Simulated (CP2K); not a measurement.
# GFN1-xTB run of C3H4AlF (SMILES C#[C][Al]([CH3])[F])

What is the energy change on altering one bond length of C3H4AlF at GFN1-xTB? 

The calculation is run with CP2K 2026.2.

4 further runs of the same task are left out: 2 that didn't finish, 2 set aside as unsound or not needed.

### 1 The structure to begin with

C3H4AlF: 9 atoms, total charge 0, spin state singlet. SMILES: `C#[C][Al]([CH3])[F]`. The coordinates come from a PBE0-D4/def2-TZVP relaxation.

Bond lengths: C1–C2 1.210 Å, C2–Al3 1.900 Å, Al3–C4 1.931 Å, Al3–F5 1.650 Å, C1–H6 1.067 Å, C4–H7 1.094 Å, C4–H8 1.094 Å, C4–H9 1.092 Å. Some angles: C1–C2–Al3 177.8°, C2–Al3–C4 124.6°, C2–Al3–F5 116.1°, C4–Al3–F5 119.2°, C2–C1–H6 179.6°, Al3–C4–H7 110.8°, Al3–C4–H8 110.9°, Al3–C4–H9 112.0°, H7–C4–H8 106.6°, H7–C4–H9 108.1°.

### 2 The energy at GFN1-xTB

Contents of job.inp:

```
&FORCE_EVAL
 METHOD Quickstep
 &DFT
  CHARGE 0
  MULTIPLICITY 1
  # Quickstep
  &QS
   METHOD XTB
   EPS_DEFAULT 1.0E-10
   &XTB
    GFN_TYPE 1
    CHECK_ATOMIC_CHARGES F
   &END XTB
  &END QS
  # isolated system
  &POISSON
   PERIODIC NONE
   POISSON_SOLVER ANALYTIC
  &END POISSON
  # SCF settings
  &SCF
   SCF_GUESS ATOMIC
   EPS_SCF 1.0E-07
   MAX_SCF 80
   ADDED_MOS 4
   &DIAGONALIZATION
    ALGORITHM STANDARD
   &END DIAGONALIZATION
   &MIXING
    METHOD DIRECT_P_MIXING
    ALPHA 0.4
   &END MIXING
  &END SCF
  &PRINT
   &MOMENTS
    PERIODIC F
    REFERENCE COM
    MAX_MOMENT 1
   &END MOMENTS
   &MO ON
    ENERGIES T
    OCCUPATION_NUMBERS T
    NDIGITS 6
    &EACH
     QS_SCF 0
    &END EACH
    ADD_LAST NUMERIC
   &END MO
   &HIRSHFELD OFF
   &END HIRSHFELD
  &END PRINT
 &END DFT
 # structure
 &SUBSYS
  &CELL
   ABC [angstrom] 12.4 16.2 13.2
   PERIODIC NONE
  &END CELL
  &COORD
   C      0.214800     2.769900     0.344200
   C      0.305500     1.631300    -0.055000
   Al     0.406600    -0.178300    -0.626600
   C     -0.438400    -1.662200     0.274100
   F      1.286200    -0.460300    -1.993400
   H      0.139200     3.776200     0.690400
   H     -1.159600    -2.156900    -0.383600
   H      0.298900    -2.419800     0.555700
   H     -0.964600    -1.346100     1.177300
  &END COORD
  &TOPOLOGY
   &CENTER_COORDINATES
   &END CENTER_COORDINATES
  &END TOPOLOGY
 &END SUBSYS
&END FORCE_EVAL
&GLOBAL
 PROJECT job
 RUN_TYPE ENERGY
 PRINT_LEVEL MEDIUM
&END GLOBAL
```

On the command line:

```sh
OMP_NUM_THREADS=1 cp2k.psmp -i job.inp > job.out 2>&1
```

What it wrote:

```text
CP2K| version string:                                       CP2K version 2026.2
[...]
 GLOBAL| Method name                                                        CP2K
[...]
 GLOBAL| Run type                                                         ENERGY
[...]
                             - Atoms:                                          9
[...]
                             - Spherical basis functions:                     33
[...]
 Number of electrons:                                                         26
[...]
     1 P_Mix/Diag. 0.40E+00    0.0     0.46616579       -14.8518376550 -1.49E+01
[...]
    18 DIIS/Diag.  0.18E-06    0.0     0.00000010       -14.9106118061 -1.78E-15
  *** SCF run converged in    18 steps ***
[...]
 TB_DIPOLE| Moment [Debye]         -1.57338431      -0.20384066       2.27646357
 TB_DIPOLE| Derivative [a.u.]       0.00000000       0.00000000       0.00000000
[...]
 ENERGY| Total FORCE_EVAL ( QS ) energy [hartree]            -14.910611806082382
[...]
```

Wall time 0.38 s (1 thread of Arm Neoverse V1, shared host).

### 3 The distorted shape, same level

Contents of run.inp:

```
&GLOBAL
    PROJECT run
    RUN_TYPE ENERGY
    PRINT_LEVEL MEDIUM
&END GLOBAL

&FORCE_EVAL
    METHOD Quickstep
    &DFT
        &QS
            METHOD XTB
            EPS_DEFAULT 1.0E-10
            &XTB
                GFN_TYPE 1
                CHECK_ATOMIC_CHARGES F
            &END XTB
        &END QS
        &POISSON
            PERIODIC NONE
            POISSON_SOLVER ANALYTIC
        &END POISSON
        &SCF
            SCF_GUESS ATOMIC
            EPS_SCF 1.0E-07
            MAX_SCF 80
            ADDED_MOS 4
            &DIAGONALIZATION
                ALGORITHM STANDARD
            &END DIAGONALIZATION
            &MIXING
                METHOD DIRECT_P_MIXING
                ALPHA 0.4
            &END MIXING
        &END SCF
        &PRINT
            &MOMENTS
                PERIODIC F
                REFERENCE COM
                MAX_MOMENT 1
            &END MOMENTS
            &MO ON
                ENERGIES T
                OCCUPATION_NUMBERS T
                NDIGITS 6
                &EACH
                    QS_SCF 0
                &END EACH
                ADD_LAST NUMERIC
            &END MO
            &HIRSHFELD OFF
            &END HIRSHFELD
        &END PRINT
    &END DFT
    &SUBSYS
        &CELL
            ABC 12.4 16.8 13.2
            PERIODIC NONE
        &END CELL
        &COORD
            C     -0.375022     3.375962     0.118927
            C     -0.284322     2.237362    -0.280273
            Al    -0.183222     0.427762    -0.851873
            C     -1.028222    -1.056138     0.048827
            F      0.696378     0.145762    -2.218673
            H     -0.450622     4.382262     0.465127
            H     -1.749422    -1.550838    -0.608873
            H      0.298900    -2.419800     0.555700
            H     -1.554422    -0.740038     0.952027
        &END COORD
        &TOPOLOGY
            &CENTER_COORDINATES
            &END CENTER_COORDINATES
        &END TOPOLOGY
    &END SUBSYS
&END FORCE_EVAL
```

On the command line:

```sh
OMP_NUM_THREADS=1 cp2k.psmp -i run.inp -o run.out
```

What it wrote:

```text
CP2K| version string:                                       CP2K version 2026.2
[...]
 GLOBAL| Method name                                                        CP2K
[...]
 GLOBAL| Run type                                                         ENERGY
[...]
                             - Atoms:                                          9
[...]
                             - Spherical basis functions:                     33
[...]
 Number of electrons:                                                         26
[...]
     1 P_Mix/Diag. 0.40E+00    0.0     0.47850186       -14.7389185575 -1.47E+01
[...]
    13 DIIS/Diag.  0.11E-06    0.0     0.00000009       -14.7958152680 -2.24E-13
  *** SCF run converged in    13 steps ***
[...]
 TB_DIPOLE| Moment [Debye]         -1.79850587      -0.20030669       2.35548009
 TB_DIPOLE| Derivative [a.u.]       0.00000000       0.00000000       0.00000000
[...]
 ENERGY| Total FORCE_EVAL ( QS ) energy [hartree]            -14.795815267986749
[...]
```

It took 0.38 s on 1 thread of Arm Neoverse V1, shared host.

### 4 Outcome

Level: GFN1-xTB.

| quantity | value |
| --- | --- |
| first shape: total energy | -14.91061 Eh |
| first shape: dipole moment (from atomic charges alone) | 2.77 D |
| first shape: HOMO energy | -11.99 eV |
| first shape: LUMO energy | -6.57 eV |
| first shape: HOMO–LUMO gap | 5.42 eV |
| first shape: dispersion energy | -6.15 kJ/mol |
| distorted shape: total energy | -14.79582 Eh |
| distorted shape: dipole moment (from atomic charges alone) | 2.97 D |
| distorted shape: HOMO energy | -12.02 eV |
| distorted shape: LUMO energy | -8.87 eV |
| distorted shape: HOMO–LUMO gap | 3.15 eV |
| distorted shape: dispersion energy | -6.74 kJ/mol |
| energy change with the C4–H8 bond stretched from 1.094 to 1.969 Å | 3.124 eV |

**Reading.** With the C4–H8 bond stretched from 1.094 to 1.969 Å the energy rises by 3.12 eV (301 kJ/mol). The first shape isn't relaxed at this level, so the change isn't measured from a minimum. The dipole (first shape) comes from point charges on the atoms alone, without atomic dipoles, so it is partial. The dipole (distorted shape) comes from point charges on the atoms alone, without atomic dipoles, so it is partial.
